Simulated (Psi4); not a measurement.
# B2H4F2 (SMILES [BH2-]1[F+][BH2-][F+]1): B2PLYP/cc-pVDZ (density fitting for correlation), part 2 of 2

Psi4 1.11. Earlier steps stand in the parts before.

## 3. The triplet, same level

input.in reads:

```
memory 2.2 GB

molecule geom {
  0 3
  B     -0.488000     0.947300    -0.293800
  F      0.637300     0.536000     0.670600
  B      0.488000    -0.947200     0.293900
  F     -0.636800    -0.535900    -0.671100
  H     -0.036000     1.557300    -1.210300
  H     -1.440200     1.308400     0.322000
  H      1.440200    -1.309100    -0.321600
  H      0.035400    -1.556800     1.210300
  symmetry c1
  no_reorient
  no_com
}

set globals {
  basis cc-pVDZ
  reference uks
  puream true
  e_convergence 1e-09
  d_convergence 1e-08
  scf_type pk
  dft_radial_points 99
  dft_spherical_points 590
  num_frozen_docc 4
  maxiter 100
}

result, w = energy('b2plyp', return_wfn=True)
print_variables()
```

Run with:

```sh
psi4 input.in input.out -n 1
```

input.out:

```text
Psi4 1.11 release

   => Loading Basis Set <=

    Name: CC-PVDZ
    Role: ORBITAL
    Keyword: BASIS

         ---------------------------------------------------------
                                   SCF
                              UKS Reference
                        1 Threads,   2098 MiB Core
         ---------------------------------------------------------

  ==> Geometry <==

    Molecular point group: c1
    Full point group: C1

    Geometry (in Angstrom), charge = 0, multiplicity = 3:

       Center              X                  Y                   Z               Mass
    ------------   -----------------  -----------------  -----------------  -----------------
         B           -0.488000000000     0.947300000000    -0.293800000000    11.009305360000
         F            0.637300000000     0.536000000000     0.670600000000    18.998403162730
         B            0.488000000000    -0.947200000000     0.293900000000    11.009305360000
         F           -0.636800000000    -0.535900000000    -0.671100000000    18.998403162730
         H           -0.036000000000     1.557300000000    -1.210300000000     1.007825032230
         H           -1.440200000000     1.308400000000     0.322000000000     1.007825032230
         H            1.440200000000    -1.309100000000    -0.321600000000     1.007825032230
         H            0.035400000000    -1.556800000000     1.210300000000     1.007825032230

  Running in c1 symmetry.

  Rotational constants: A =      0.39585  B =      0.35230  C =      0.20658 [cm^-1]
  Rotational constants: A =  11867.35066  B =  10561.59707  C =   6193.02879 [MHz]
  Nuclear repulsion =  118.500675990828697

  Charge       = 0
  Multiplicity = 3
  Electrons    = 32
  Nalpha       = 17
  Nbeta        = 15

  ==> Algorithm <==

  SCF Algorithm Type is PK.
  DIIS enabled.
  MOM disabled.
  Fractional occupation disabled.
  Guess Type is SAD.
  Energy threshold   = 1.00e-09
  Density threshold  = 1.00e-08
  Integral threshold = 1.00e-12

  ==> Primary Basis <==

  Basis Set: CC-PVDZ
    Blend: CC-PVDZ
    Number of shells: 36
    Number of basis functions: 76
    Number of Cartesian functions: 80
    Spherical Harmonics?: true
    Max angular momentum: 2

  ==> DFT Potential <==

   => LibXC <=

    Version 7.1.2

   => Composite Functional: B2PLYP <=

    B2PLYP Double Hybrid Exchange-Correlation Functional

    Deriv               =              1
    GGA                 =           TRUE
    Meta                =          FALSE

    Exchange Hybrid     =           TRUE
    MP2 Hybrid          =           TRUE

   => Exchange Functionals <=

    0.4700     XC_GGA_X_B88

   => Exact (HF) Exchange <=

    0.5300               HF

   => Correlation Functionals <=

    0.7300     XC_GGA_C_LYP

   => MP2 Correlation <=

    0.2700       MP2

   => LibXC Density Thresholds  <==

    XC_GGA_C_LYP:  1.00E-14
    XC_GGA_X_B88:  1.00E-15

   => Molecular Quadrature <=

    Radial Scheme          =       TREUTLER
    Pruning Scheme         =           NONE
    Nuclear Scheme         =       TREUTLER

    Blocking Scheme        =         OCTREE
    BS radius alpha        =              1
    Pruning alpha          =              1
    Radial Points          =             99
    Spherical Points       =            590
    Total Points           =         443157
    Total Blocks           =           3184
    Max Points             =            256
    Max Functions          =             76
    Weights Tolerance      =       1.00E-15

  ==> Integral Setup <==

  Using in-core PK algorithm.
   Calculation information:
      Number of atoms:                   8
      Number of AO shells:              36
      Number of primitives:            108
      Number of atomic orbitals:        80
      Number of basis functions:        76

      Integral cutoff                 1.00e-12
      Number of threads:                 1

  Performing in-core PK
  Using 8564402 doubles for integral storage.
  We computed 221886 shell quartets total.
  Whereas there are 222111 unique shell quartets.

  ==> DiskJK: Disk-Based J/K Matrices <==

    J tasked:                  Yes
    K tasked:                  Yes
    wK tasked:                  No
    Memory [MiB]:              670
    Schwarz Cutoff:          1E-12

  Cached 100.0% of DFT collocation blocks in 0.882 [GiB].

  Minimum eigenvalue in the overlap matrix is 6.8990613407E-03.
  Reciprocal condition number of the overlap matrix is 1.4258699004E-03.
    Using symmetric orthogonalization.

  ==> Pre-Iterations <==

  SCF Guess: Superposition of Atomic Densities via on-the-fly atomic UHF (no occupation information).

   -------------------------
    Irrep   Nso     Nmo
   -------------------------
     A         76      76
   -------------------------
    Total      76      76
   -------------------------

  ==> Iterations <==

                        Total Energy        Delta E     RMS |[F,P]|

   @UKS iter SAD:  -250.72015570184172   -2.50720e+02   0.00000e+00
   @UKS iter   1:  -251.11901490384614   -3.98859e-01   2.56829e-03 ADIIS/DIIS
   @UKS iter   2:  -251.13974352416164   -2.07286e-02   1.32553e-03 ADIIS/DIIS
   @UKS iter   3:  -251.14328092118797   -3.53740e-03   4.76022e-04 ADIIS/DIIS
   @UKS iter   4:  -251.14374984774602   -4.68927e-04   1.40079e-04 ADIIS/DIIS
   @UKS iter   5:  -251.14381686276030   -6.70150e-05   3.45365e-05 DIIS
   @UKS iter   6:  -251.14382365437552   -6.79162e-06   1.01241e-05 DIIS
   @UKS iter   7:  -251.14382466478486   -1.01041e-06   4.23815e-06 DIIS
   @UKS iter   8:  -251.14382472302023   -5.82354e-08   3.16143e-06 DIIS
   @UKS iter   9:  -251.14382477509213   -5.20719e-08   3.21839e-07 DIIS
   @UKS iter  10:  -251.14382477694949   -1.85736e-09   2.04953e-07 DIIS
   @UKS iter  11:  -251.14382477786290   -9.13417e-10   1.93576e-07 DIIS
   @UKS iter  12:  -251.14382477870157   -8.38668e-10   1.98026e-07 DIIS
   @UKS iter  13:  -251.14382477552857    3.17300e-09   1.23519e-07 DIIS
   @UKS iter  14:  -251.14382477397487    1.55370e-09   2.17030e-08 DIIS
   @UKS iter  15:  -251.14382477396694    7.92966e-12   2.72322e-09 DIIS
  Energy and wave function converged.

  ==> Post-Iterations <==

   Electrons on quadrature grid:
      Nalpha   =   17.0000016641 ; deviation = 1.664e-06
      Nbeta    =   15.0000009588 ; deviation = 9.588e-07
      Ntotal   =   32.0000026229 ; deviation = 2.623e-06

   @Spin Contamination Metric:   7.628392061E-03
   @S^2 Expected:                2.000000000E+00
   @S^2 Observed:                2.007628392E+00
   @S   Expected:                1.000000000E+00
   @S   Observed:                1.000000000E+00

    Orbital Energies [Eh]
    ---------------------

    Alpha Occupied:

       1A    -25.465105     2A    -25.465086     3A     -7.202295
       4A     -7.202216     5A     -1.489175     6A     -1.432602
       7A     -0.752532     8A     -0.741530     9A     -0.672796
      10A     -0.671995    11A     -0.605661    12A     -0.581457
      13A     -0.578560    14A     -0.508588    15A     -0.475895
      16A     -0.438049    17A     -0.085888

    Alpha Virtual:

      18A      0.095690    19A      0.110641    20A      0.164943
      21A      0.185394    22A      0.194199    23A      0.232275
      24A      0.241721    25A      0.264257    26A      0.350236
      27A      0.366887    28A      0.374089    29A      0.379692
      30A      0.445176    31A      0.487124    32A      0.580377
      33A      0.607359    34A      0.680383    35A      0.680632
      36A      0.683097    37A      0.686883    38A      0.742064
      39A      0.784592    40A      0.998348    41A      1.103406
      42A      1.122738    43A      1.123600    44A      1.133205
      45A      1.232181    46A      1.282004    47A      1.345571
      48A      1.432315    49A      1.465722    50A      1.531608
      51A      1.546004    52A      1.637852    53A      1.664138
      54A      1.717783    55A      1.731027    56A      1.761289
      57A      1.845995    58A      1.926234    59A      1.978763
      60A      2.122428    61A      2.231516    62A      2.295717
      63A      2.414595    64A      2.431527    65A      2.436222
      66A      2.679577    67A      3.639827    68A      3.734452
      69A      3.802750    70A      3.804628    71A      3.853450
      72A      3.859478    73A      3.891113    74A      3.955858
      75A      3.996307    76A      4.015798

    Beta Occupied:

       1A    -25.456893     2A    -25.456868     3A     -7.196406
       4A     -7.196372     5A     -1.469372     6A     -1.410359
       7A     -0.731368     8A     -0.730995     9A     -0.659206
      10A     -0.626590    11A     -0.571653    12A     -0.549395
      13A     -0.514944    14A     -0.466757    15A     -0.384793

    Beta Virtual:

      16A     -0.247575    17A      0.077328    18A      0.119207
      19A      0.148393    20A      0.174230    21A      0.203995
      22A      0.206782    23A      0.250879    24A      0.255893
      25A      0.278029    26A      0.370530    27A      0.379872
      28A      0.405012    29A      0.418523    30A      0.457413
      31A      0.509008    32A      0.606081    33A      0.624055
      34A      0.705258    35A      0.705280    36A      0.707470
      37A      0.722397    38A      0.788591    39A      0.798830
      40A      1.024977    41A      1.120963    42A      1.136656
      43A      1.140902    44A      1.162339    45A      1.260618
      46A      1.308859    47A      1.370418    48A      1.456003
      49A      1.482173    50A      1.542023    51A      1.561830
      52A      1.658286    53A      1.692532    54A      1.727228
      55A      1.752962    56A      1.786193    57A      1.866795
      58A      1.946437    59A      2.002273    60A      2.141471
      61A      2.251499    62A      2.321284    63A      2.439698
      64A      2.441565    65A      2.458334    66A      2.693842
      67A      3.643794    68A      3.752117    69A      3.816453
      70A      3.825642    71A      3.869317    72A      3.874673
      73A      3.908584    74A      3.958243    75A      4.000666
      76A      4.025230

    Final Occupation by Irrep:
              A
    DOCC [    15 ]
    SOCC [     2 ]
    NA   [    17 ]
    NB   [    15 ]

  @UKS Final Energy:  -251.14382477396694

   => Energetics <=

    Nuclear Repulsion Energy =            118.5006759908286966
    One-Electron Energy =                -581.0151887158484669
    Two-Electron Energy =                 225.9502670867274787
    DFT Exchange-Correlation Energy =     -14.5795791356746758
    Empirical Dispersion Energy =           0.0000000000000000
    VV10 Nonlocal Energy =                  0.0000000000000000
    Total Energy =                       -251.1438247739669407

  UHF NO Occupations:
  HONO-2 :   15  A 1.9989368
  HONO-1 :   16  A 1.0000000
  HONO-0 :   17  A 1.0000000
  LUNO+0 :   18  A 0.0010632
  LUNO+1 :   19  A 0.0007047
  LUNO+2 :   20  A 0.0005697
  LUNO+3 :   21  A 0.0005569

Computation Completed

Properties will be evaluated at   0.000000,   0.000000,   0.000000 [a0]

Properties computed using the SCF density matrix

 Multipole Moments:

 ------------------------------------------------------------------------------------
     Multipole            Electronic (a.u.)      Nuclear  (a.u.)        Total (a.u.)
 ------------------------------------------------------------------------------------

 L = 1.  Multiply by 2.5417464519 to convert [e a0] to [Debye]
 Dipole X            :         -0.0073306            0.0073699            0.0000394
 Dipole Y            :         -0.0026205            0.0022677           -0.0003529
 Dipole Z            :          0.0069550           -0.0068030            0.0001520
 Magnitude           :                                                    0.0003862

 ------------------------------------------------------------------------------------

	total time  =         30 seconds =       0.50 minutes

   => Loading Basis Set <=

    Name: (CC-PVDZ AUX)
    Role: RIFIT
    Keyword: DF_BASIS_MP2

	 --------------------------------------------------------
	                          DF-MP2
	      2nd-Order Density-Fitted Moller-Plesset Theory
	              UMP2 Wavefunction,   1 Threads

	 --------------------------------------------------------

	 --------------------------------------------------------
	                 NBF =    76, NAUX =   280
	 --------------------------------------------------------
	   CLASS    FOCC     OCC    AOCC    AVIR     VIR    FVIR
	   ALPHA       4      17      13      59      59       0
	    BETA       4      15      11      61      61       0
	 --------------------------------------------------------

	-----------------------------------------------------------
	 ==================> DF-MP2 Energies <====================
	-----------------------------------------------------------
	 Reference Energy          =    -251.1438247739669407 [Eh]
	 Singles Energy            =      -0.0000000000000000 [Eh]
	 Same-Spin Energy          =      -0.2047266147398629 [Eh]
	 Opposite-Spin Energy      =      -0.5718532605732417 [Eh]
	 Correlation Energy        =      -0.7765798753131046 [Eh]
	 Total Energy              =    -251.9204046492800444 [Eh]
	-----------------------------------------------------------
	 ================> DF-SCS-MP2 Energies <==================
	-----------------------------------------------------------
	 SCS Same-Spin Scale       =       0.3333333333333333 [-]
	 SCS Opposite-Spin Scale   =       1.2000000000000000 [-]
	 SCS Same-Spin Energy      =      -0.0682422049132876 [Eh]
	 SCS Opposite-Spin Energy  =      -0.6862239126878901 [Eh]
	 SCS Correlation Energy    =      -0.7544661176011778 [Eh]
	 SCS Total Energy          =    -251.8982908915681094 [Eh]
	-----------------------------------------------------------

    B2PLYP Energy Summary
    ---------------------
    DFT Reference Energy                  =  -251.1438247739669407
    Scaled MP2 Correlation                =    -0.2096765663345382
    @Final double-hybrid DFT total energy =  -251.3535013403014773

	total time  =          0 seconds =       0.00 minutes

  Variable Map:
  ----------------------------------------------------------------------------
  "B2PLYP DOUBLE-HYBRID CORRECTION ENERGY" =>      -0.209676566335
  "B2PLYP TOTAL ENERGY"                    =>    -251.353501340301
  "CURRENT ENERGY"                         =>    -251.353501340301
  "CURRENT REFERENCE ENERGY"               =>    -251.143824773967
  "DD SOLVATION ENERGY"                    =>       0.000000000000
  "DFT FUNCTIONAL TOTAL ENERGY"            =>    -251.143824773967
  "DFT TOTAL ENERGY"                       =>    -251.353501340301
  "DFT VV10 ENERGY"                        =>       0.000000000000
  "DFT XC ENERGY"                          =>     -14.579579135675
  "DOUBLE-HYBRID CORRECTION ENERGY"        =>      -0.209676566335
  "GRID ELECTRONS ALPHA"                   =>      17.000001664097
  "GRID ELECTRONS BETA"                    =>      15.000000958788
  "GRID ELECTRONS TOTAL"                   =>      32.000002622885
  "NUCLEAR REPULSION ENERGY"               =>     118.500675990829
  "ONE-ELECTRON ENERGY"                    =>    -581.015188715848
  "PCM POLARIZATION ENERGY"                =>       0.000000000000
  "PE ENERGY"                              =>       0.000000000000
  "SCF ITERATION ENERGY"                   =>    -251.143824773967
  "SCF ITERATIONS"                         =>      15.000000000000
  "SCF TOTAL ENERGY"                       =>    -251.143824773967
  "TWO-ELECTRON ENERGY"                    =>     225.950267086727
  "XC GRID RADIAL POINTS"                  =>      99.000000000000
  "XC GRID SPHERICAL POINTS"               =>     590.000000000000
  "XC GRID TOTAL POINTS"                   =>  443157.000000000000

  Array Variable Map:
  ----------------------------------------------------------------------------
  "CURRENT DIPOLE"                         =>       0.000039366200 ... 0.000151958197 1 by 3
  "SCF DIPOLE"                             =>       0.000039366200 ... 0.000151958197 1 by 3
  "SCF TOTAL ENERGIES"                     =>    -250.720155701842 ... -251.143824773967 1 by 16

    Psi4 run time: 0:00:29.94
```

It took 32 s on 1 thread of AMD EPYC 7R43 (Zen 3), shared host; peak memory 1.2 GiB.

## 4. Results

This closing draws on all 2 parts.

At B2PLYP/cc-pVDZ (density fitting for correlation), 4 core orbitals frozen:

```
                                                         quantity          value
                                            singlet: total energy  -251.63716 Eh
                       singlet: HOMO energy (SCF part's orbitals)      -10.61 eV
                       singlet: LUMO energy (SCF part's orbitals)        1.78 eV
                     singlet: HOMO–LUMO gap (SCF part's orbitals)       12.39 eV
                                            triplet: total energy  -251.35350 Eh
triplet: HOMO energy (SCF part's orbitals) (highest over α and β)       -2.34 eV
                                                    triplet: ⟨S²⟩          2.008
                 vertical energy of the triplet above the singlet       7.719 eV
```

**Reading.** At this shape the triplet lies 7.72 eV (178 kcal/mol) above the singlet.
